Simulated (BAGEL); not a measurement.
# SiF3 (trifluorosilyl) at UHF/3-21G (density fitting with cc-pvqz-jkfit)

Aim: the energy change on altering one bond length of SiF3 (trifluorosilyl) at UHF/3-21G (density fitting with cc-pvqz-jkfit), from 2 runs. 

The results are computed with BAGEL 1.2.2.

2 further runs of the same task are left out: 2 set aside as unsound or not needed.

### 1 The molecule

The species is SiF3 (4 atoms), meant as a doublet with charge 0. As SMILES, `F[Si](F)F`. The coordinates come from a PBE0-D4/def2-TZVP relaxation.

Bond lengths: F1–Si2 1.581 Å, Si2–F3 1.581 Å, Si2–F4 1.581 Å. Angles: F1–Si2–F3 107.9°, F1–Si2–F4 107.9°, F3–Si2–F4 107.9°.

### 2 A single-point energy at UHF/3-21G (density fitting with cc-pvqz-jkfit)

The input, job.json:

```json
{ "bagel": [

{
  "title": "molecule",
  "basis": "3-21g",
  "df_basis": "cc-pvqz-jkfit",
  "angstrom": true,
  "geometry": [
    { "atom": "F", "xyz": [    0.784850,   -0.507040,    1.151700 ] },
    { "atom": "Si", "xyz": [   -0.282750,    0.213060,    0.234280 ] },
    { "atom": "F", "xyz": [   -0.994260,   -0.892250,   -0.644340 ] },
    { "atom": "F", "xyz": [    0.492160,    1.186230,   -0.741640 ] }
  ]
},
{ "title": "uhf", "nopen": 1 },
{ "title": "print", "file": "orbitals.molden", "orbitals": true }

]}
```

Started as:

```
$ BAGEL_NUM_THREADS=1 BAGEL job.json > job.out
```

Log:

```text
* using 1 threads per process

  ===============================================================
  ===============================================================

  *** Geometry ***

  { "atom" : "F", "xyz" : [      1.483152,     -0.958167,      2.176398 ] },
  { "atom" : "Si", "xyz" : [     -0.534320,      0.402625,      0.442725 ] },
  { "atom" : "F", "xyz" : [     -1.878879,     -1.686108,     -1.217626 ] },
  { "atom" : "F", "xyz" : [      0.930048,      2.241650,     -1.401496 ] },

  Number of auxiliary basis functions:      466

  Since a DF basis is specified, we compute 2- and 3-index integrals:
    o Being stored without compression. Storage requirement is 0.006 GB

  Number of basis functions:       40
  Number of electrons      :       41

    * METHOD: MOLECULE                             0.09

  *** Open-shell HF ***

  === Nuclear Repulsion ===
   176.7984512233

      * DIIS with orbital gradients will be used.

  === UHF iteration (3-21g) ===
      0       -584.03778168          0.07570844           0.03
      1       -584.18750959          0.04336123           0.03
      2       -584.22545756          0.02327625           0.03
      3       -584.24019365          0.00083150           0.03
      4       -584.24041589          0.00012656           0.03
      5       -584.24042339          0.00002967           0.03
      6       -584.24042448          0.00001187           0.03
      7       -584.24042473          0.00000402           0.03
      8       -584.24042474          0.00000067           0.03
      9       -584.24042474          0.00000022           0.03
     10       -584.24042474          0.00000008           0.03
     11       -584.24042474          0.00000004           0.03
     12       -584.24042474          0.00000001           0.03
     13       -584.24042474          0.00000000           0.03
    * SCF iteration converged.

    * S^2 (UHF) is 0.7526

    * Permanent dipole moment:
           (    0.618031,    -0.465520,    -0.511957) a.u.

    * METHOD: UHF                                  0.44

    * METHOD: PRINT                                0.00

  ===============================================================
```

Wall time 0.8 s (1 thread of Intel Xeon 6975P-C (Granite Rapids), shared host); peak memory 0.08 GiB.

### 3 The distorted shape, same level

The input, input.json:

```json
{ "bagel": [

{
  "title": "molecule",
  "basis": "3-21g",
  "df_basis": "cc-pvqz-jkfit",
  "angstrom": "true",
  "geometry": [
    { "atom": "F", "xyz": [       0.944990,      -0.615055,       1.289313 ] },
    { "atom": "Si", "xyz": [      -0.282750,       0.213060,       0.234280 ] },
    { "atom": "F", "xyz": [      -0.994260,      -0.892250,      -0.644340 ] },
    { "atom": "F", "xyz": [       0.492160,       1.186230,      -0.741640 ] }
  ]
},

{ "title": "uhf", "nopen": 1 },

{ "title": "print", "file": "orbitals.molden", "orbitals": "true" }

]}
```

Started as:

```
$ BAGEL_NUM_THREADS=1 BAGEL input.json > input.out
```

Log:

```text
* using 1 threads per process

  ===============================================================
  ===============================================================

  *** Geometry ***

  { "atom" : "F", "xyz" : [      1.785772,     -1.162286,      2.436448 ] },
  { "atom" : "Si", "xyz" : [     -0.534320,      0.402625,      0.442725 ] },
  { "atom" : "F", "xyz" : [     -1.878879,     -1.686108,     -1.217626 ] },
  { "atom" : "F", "xyz" : [      0.930048,      2.241650,     -1.401496 ] },

  Number of auxiliary basis functions:      466

  Since a DF basis is specified, we compute 2- and 3-index integrals:
    o Being stored without compression. Storage requirement is 0.006 GB

  Number of basis functions:       40
  Number of electrons      :       41

    * METHOD: MOLECULE                             0.09

  *** Open-shell HF ***

  === Nuclear Repulsion ===
   168.9188967058

      * DIIS with orbital gradients will be used.

  === UHF iteration (3-21g) ===
      0       -583.98213023          0.07976046           0.03
      1       -584.14769202          0.04864222           0.03
      2       -584.19536784          0.02762320           0.03
      3       -584.21683693          0.00133078           0.03
      4       -584.21726676          0.00060603           0.03
      5       -584.21733253          0.00016257           0.03
      6       -584.21734043          0.00005467           0.03
      7       -584.21734289          0.00002046           0.03
      8       -584.21734333          0.00000897           0.03
      9       -584.21734345          0.00000454           0.03
     10       -584.21734348          0.00000239           0.03
     11       -584.21734350          0.00000112           0.03
     12       -584.21734350          0.00000060           0.03
     13       -584.21734350          0.00000021           0.03
     14       -584.21734350          0.00000008           0.03
     15       -584.21734350          0.00000004           0.03
     16       -584.21734350          0.00000002           0.03
     17       -584.21734350          0.00000001           0.03
     18       -584.21734350          0.00000001           0.03
    * SCF iteration converged.

    * S^2 (UHF) is 0.7556

    * Permanent dipole moment:
           (    0.830189,    -0.607504,    -0.305062) a.u.

    * METHOD: UHF                                  0.58

    * METHOD: PRINT                                0.00

  ===============================================================
```

Wall time 0.97 s (1 thread of Intel Xeon 6975P-C (Granite Rapids), shared host); peak memory 0.08 GiB.

### 4 Results

At UHF/3-21G (density fitting with cc-pvqz-jkfit):

| quantity | value |
| --- | --- |
| first shape: total energy | -584.24042 Eh |
| first shape: dipole moment | 2.36 D |
| first shape: ⟨S²⟩ | 0.753 |
| distorted shape: total energy | -584.21734 Eh |
| distorted shape: dipole moment | 2.73 D |
| distorted shape: ⟨S²⟩ | 0.756 |
| energy change with the F1–Si2 bond stretched from 1.581 to 1.818 Å | 0.628 eV |

With the F1–Si2 bond stretched from 1.581 to 1.818 Å the energy rises by 0.63 eV (60.6 kJ/mol). The first shape isn't relaxed at this level, so the change isn't measured from a minimum.
